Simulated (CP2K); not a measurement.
# C2H2BrClS (SMILES S=CC(Cl)Br), step by step

Aim: energy and forces (MNDO), then energy and forces, then energy and gradient, then energy and gradient, then energy and forces, then energy and gradient of C2H2BrClS. 

The results are computed with CP2K 2026.2.

2 further runs of the same task are left out: 2 set aside as unsound or not needed.

### 1 The structure to begin with

The species is C2H2BrClS (7 atoms), meant as a singlet with charge 0. SMILES: `S=CC(Cl)Br`. 

Bond lengths: S1–C2 1.607 Å, C2–C3 1.483 Å, C3–Cl4 1.768 Å, C3–Br5 1.988 Å, C2–H6 1.088 Å, C3–H7 1.094 Å. Angles: S1–C2–C3 125.7°, C2–C3–Cl4 114.3°, C2–C3–Br5 107.2°, Cl4–C3–Br5 110.7°, S1–C2–H6 120.8°, C3–C2–H6 113.6°, C2–C3–H7 111.6°, Cl4–C3–H7 108.5°, Br5–C3–H7 104.0°.

### 2 Energy and gradient at MNDO (run 1)

Contents of molecule.xyz:

```xyz
7

S     -1.353038    -0.020092     1.770726
C      0.000172    -0.048472     0.903526
C      0.077892    -0.144682    -0.574444
Cl    -1.492568    -0.222792    -1.383134
Br     1.121162     1.422868    -1.212824
H      0.972290     0.018760     1.386580
H      0.673932    -1.005592    -0.890514
```

Contents of job.inp:

```
&GLOBAL
 PROJECT_NAME job
 RUN_TYPE ENERGY_FORCE
 PRINT_LEVEL MEDIUM
&END GLOBAL
&FORCE_EVAL
 METHOD QUICKSTEP
 &DFT
  CHARGE 0
  MULTIPLICITY 1
  &QS
   METHOD MNDO
   EPS_DEFAULT 1.0E-10
   &SE
    &COULOMB
     CUTOFF [angstrom] 50
     RC_RANGE [angstrom] 0
    &END COULOMB
    &EXCHANGE
     CUTOFF [angstrom] 50
     RC_RANGE [angstrom] 0
    &END EXCHANGE
   &END SE
  &END QS
  &POISSON
   PERIODIC NONE
   POISSON_SOLVER ANALYTIC
  &END POISSON
  &SCF
   SCF_GUESS ATOMIC
   EPS_SCF 1.0E-07
   MAX_SCF 100
   ADDED_MOS 2
   &DIAGONALIZATION
    ALGORITHM STANDARD
   &END DIAGONALIZATION
   &MIXING
    METHOD DIRECT_P_MIXING
    ALPHA 0.4
   &END MIXING
  &END SCF
  ! extra output
  &PRINT
   &MOMENTS
    PERIODIC F
    REFERENCE COM
    MAX_MOMENT 1
   &END MOMENTS
   &MO ON
    ENERGIES T
    OCCUPATION_NUMBERS T
    NDIGITS 6
    &EACH
     QS_SCF 0
    &END EACH
    ADD_LAST NUMERIC
   &END MO
   &HIRSHFELD OFF
   &END HIRSHFELD
  &END PRINT
 &END DFT
 &SUBSYS
  ! vacuum box
  &CELL
   ABC [angstrom] 18.6 18.4 19.2
   PERIODIC NONE
  &END CELL
  &TOPOLOGY
   COORD_FILE_NAME molecule.xyz
   COORD_FILE_FORMAT XYZ
   &CENTER_COORDINATES
   &END CENTER_COORDINATES
  &END TOPOLOGY
 &END SUBSYS
 &PRINT
  &FORCES ON
  &END FORCES
 &END PRINT
&END FORCE_EVAL
```

Started as:

```bash
$ OMP_NUM_THREADS=1 cp2k.psmp -i job.inp > job.out 2>&1
```

Output:

```text
CP2K| version string:                                       CP2K version 2026.2
[...]
 GLOBAL| Method name                                                        CP2K
[...]
 GLOBAL| Run type                                                   ENERGY_FORCE
[...]
                             - Atoms:                                          7
[...]
                             - Spherical basis functions:                     22
[...]
 Number of electrons:                                                         30
[...]
     1 P_Mix/Diag. 0.40E+00    0.0     0.74458743       -39.9755417292 -4.00E+01
[...]
    44 DIIS/Diag.  0.72E-07    0.0     0.00000009       -44.6213822655 -4.97E-14
  *** SCF run converged in    44 steps ***
  Core-core repulsion energy [eV]:                           1945.57217500793377
  Core Hamiltonian energy [eV]:                             -1990.30267625881606
  Two-electron integral energy [eV]:                        -2338.95811956887519
  Electronic energy [eV]:                                   -3159.78173604325366
  Total energy [eV]:                                        -1214.20956103531989
  Atomic reference energy [eV]:                              1215.26081498397275
  Heat of formation [kcal/mol]:                                24.24249388711313
[...]
 SE_DIPOLE| Moment [Debye]         -1.56993580       1.19260180      -0.51977234
 SE_DIPOLE| Derivative [a.u.]       0.00000000       0.00000000       0.00000000
 ENERGY| Total FORCE_EVAL ( QS ) energy [hartree]            -44.621382265450990
[...]
```

Run time: 0.22 s. Hardware: 1 thread of Arm Neoverse V2, shared host.

### 3 Energy and gradient at MNDO (run 2)

Contents of molecule.xyz:

```xyz
7

S     -1.596067    -0.036900     1.649963
C     -0.242857    -0.065280     0.782763
C     -0.165137    -0.161490    -0.695207
Cl    -1.735597    -0.239600    -1.503897
Br     0.878133     1.406060    -1.333587
H      0.972290     0.018760     1.386580
H      0.430903    -1.022400    -1.011277
```

Contents of job.inp:

```
&global
   project job
   run_type ENERGY_FORCE
   print_level MEDIUM
&end global

&force_eval
   method QUICKSTEP
   &dft
      &qs
         method MNDO
         eps_default 1.0E-10
         &se
            &coulomb
               cutoff [angstrom] 50
               rc_range [angstrom] 0
            &end coulomb
            &exchange
               cutoff [angstrom] 50
               rc_range [angstrom] 0
            &end exchange
         &end se
      &end qs
      ! isolated system
      &poisson
         periodic NONE
         poisson_solver ANALYTIC
      &end poisson
      ! SCF settings
      &scf
         scf_guess ATOMIC
         eps_scf 1.0E-07
         max_scf 100
         added_mos 2
         &diagonalization
            algorithm STANDARD
         &end diagonalization
         &mixing
            method DIRECT_P_MIXING
            alpha 0.4
         &end mixing
      &end scf
      &print
         &moments
            periodic F
            reference COM
            max_moment 1
         &end moments
         &mo ON
            energies T
            occupation_numbers T
            ndigits 6
            &each
               qs_scf 0
            &end each
            add_last NUMERIC
         &end mo
         &hirshfeld OFF
         &end hirshfeld
      &end print
   &end dft
   &subsys
      &cell
         abc 18.7 18.4 19.2
         periodic NONE
      &end cell
      &topology
         coord_file_name molecule.xyz
         coord_file_format XYZ
         &center_coordinates
         &end center_coordinates
      &end topology
   &end subsys
   &print
      &forces ON
      &end forces
   &end print
&end force_eval
```

Started as:

```bash
$ OMP_NUM_THREADS=1 cp2k.psmp job.inp > job.out
```

Output:

```text
CP2K| version string:                                       CP2K version 2026.2
[...]
 GLOBAL| Method name                                                        CP2K
[...]
 GLOBAL| Run type                                                   ENERGY_FORCE
[...]
                             - Atoms:                                          7
[...]
                             - Spherical basis functions:                     22
[...]
 Number of electrons:                                                         30
[...]
     1 P_Mix/Diag. 0.40E+00    0.0     0.74470949       -40.0758376897 -4.01E+01
[...]
    43 DIIS/Diag.  0.72E-07    0.0     0.00000009       -44.5866137183 -4.26E-14
  *** SCF run converged in    43 steps ***
  Core-core repulsion energy [eV]:                           1931.92689559668179
  Core Hamiltonian energy [eV]:                             -1987.99820782845950
  Two-electron integral energy [eV]:                        -2314.38429704248620
  Electronic energy [eV]:                                   -3145.19035634970260
  Total energy [eV]:                                        -1213.26346075302081
  Atomic reference energy [eV]:                              1215.26081498397275
  Heat of formation [kcal/mol]:                                46.06008642944553
[...]
 SE_DIPOLE| Moment [Debye]         -1.70523243       1.18823142      -0.49817572
 SE_DIPOLE| Derivative [a.u.]       0.00000000       0.00000000       0.00000000
 ENERGY| Total FORCE_EVAL ( QS ) energy [hartree]            -44.586613718313281
[...]
```

Wall time 0.24 s (1 thread of Arm Neoverse V2, shared host).

### 4 Energy and gradient at MNDO (run 3)

Contents of molecule.xyz:

```xyz
7

S     -1.839096    -0.053708     1.529199
C     -0.485886    -0.082088     0.661999
C     -0.408166    -0.178298    -0.815971
Cl    -1.978626    -0.256408    -1.624661
Br     0.635104     1.389252    -1.454351
H      0.972290     0.018760     1.386580
H      0.187874    -1.039208    -1.132041
```

Contents of molecule.inp:

```
&GLOBAL
    PROJECT molecule
    RUN_TYPE ENERGY_FORCE
    PRINT_LEVEL MEDIUM
&END GLOBAL

&FORCE_EVAL
    METHOD QS
    &DFT
        # Quickstep
        &QS
            METHOD MNDO
            EPS_DEFAULT 1.0E-10
            &SE
                &COULOMB
                    CUTOFF [angstrom] 50
                    RC_RANGE [angstrom] 0
                &END COULOMB
                &EXCHANGE
                    CUTOFF [angstrom] 50
                    RC_RANGE [angstrom] 0
                &END EXCHANGE
            &END SE
        &END QS
        &POISSON
            PERIODIC NONE
            POISSON_SOLVER ANALYTIC
        &END POISSON
        # self-consistent field
        &SCF
            SCF_GUESS ATOMIC
            EPS_SCF 1.0E-07
            MAX_SCF 100
            ADDED_MOS 2
            &DIAGONALIZATION
                ALGORITHM STANDARD
            &END DIAGONALIZATION
            &MIXING
                METHOD DIRECT_P_MIXING
                ALPHA 0.4
            &END MIXING
        &END SCF
        # extra output
        &PRINT
            &MOMENTS
                PERIODIC F
                REFERENCE COM
                MAX_MOMENT 1
            &END MOMENTS
            &MO ON
                ENERGIES T
                OCCUPATION_NUMBERS T
                NDIGITS 6
                &EACH
                    QS_SCF 0
                &END EACH
                ADD_LAST NUMERIC
            &END MO
            &HIRSHFELD OFF
            &END HIRSHFELD
        &END PRINT
    &END DFT
    # structure
    &SUBSYS
        &CELL
            ABC 19 18.4 19.2
            PERIODIC NONE
        &END CELL
        &TOPOLOGY
            COORD_FILE_NAME molecule.xyz
            COORD_FILE_FORMAT XYZ
            &CENTER_COORDINATES
            &END CENTER_COORDINATES
        &END TOPOLOGY
    &END SUBSYS
    # extra output
    &PRINT
        &FORCES ON
        &END FORCES
    &END PRINT
&END FORCE_EVAL
```

Started as:

```bash
$ OMP_NUM_THREADS=1 cp2k.psmp -i molecule.inp > molecule.out 2>&1
```

Output:

```text
CP2K| version string:                                       CP2K version 2026.2
[...]
 GLOBAL| Method name                                                        CP2K
[...]
 GLOBAL| Run type                                                   ENERGY_FORCE
[...]
                             - Atoms:                                          7
[...]
                             - Spherical basis functions:                     22
[...]
 Number of electrons:                                                         30
[...]
     1 P_Mix/Diag. 0.40E+00    0.0     0.74473102       -40.1211864838 -4.01E+01
[...]
    42 DIIS/Diag.  0.74E-07    0.0     0.00000010       -44.5228898105 -4.26E-14
  *** SCF run converged in    42 steps ***
  Core-core repulsion energy [eV]:                           1920.73143179037106
  Core Hamiltonian energy [eV]:                             -1985.97723112693575
  Two-electron integral energy [eV]:                        -2292.56729139826484
  Electronic energy [eV]:                                   -3132.26087682606840
  Total energy [eV]:                                        -1211.52944503569711
  Atomic reference energy [eV]:                              1215.26081498397275
  Heat of formation [kcal/mol]:                                86.04744198824790
[...]
 SE_DIPOLE| Moment [Debye]         -1.78550296       1.17868592      -0.46987178
 SE_DIPOLE| Derivative [a.u.]       0.00000000       0.00000000       0.00000000
 ENERGY| Total FORCE_EVAL ( QS ) energy [hartree]            -44.522889810464086
[...]
```

Run time: 0.24 s. Hardware: 1 thread of Arm Neoverse V2, shared host.

[end of part 1 of 2]
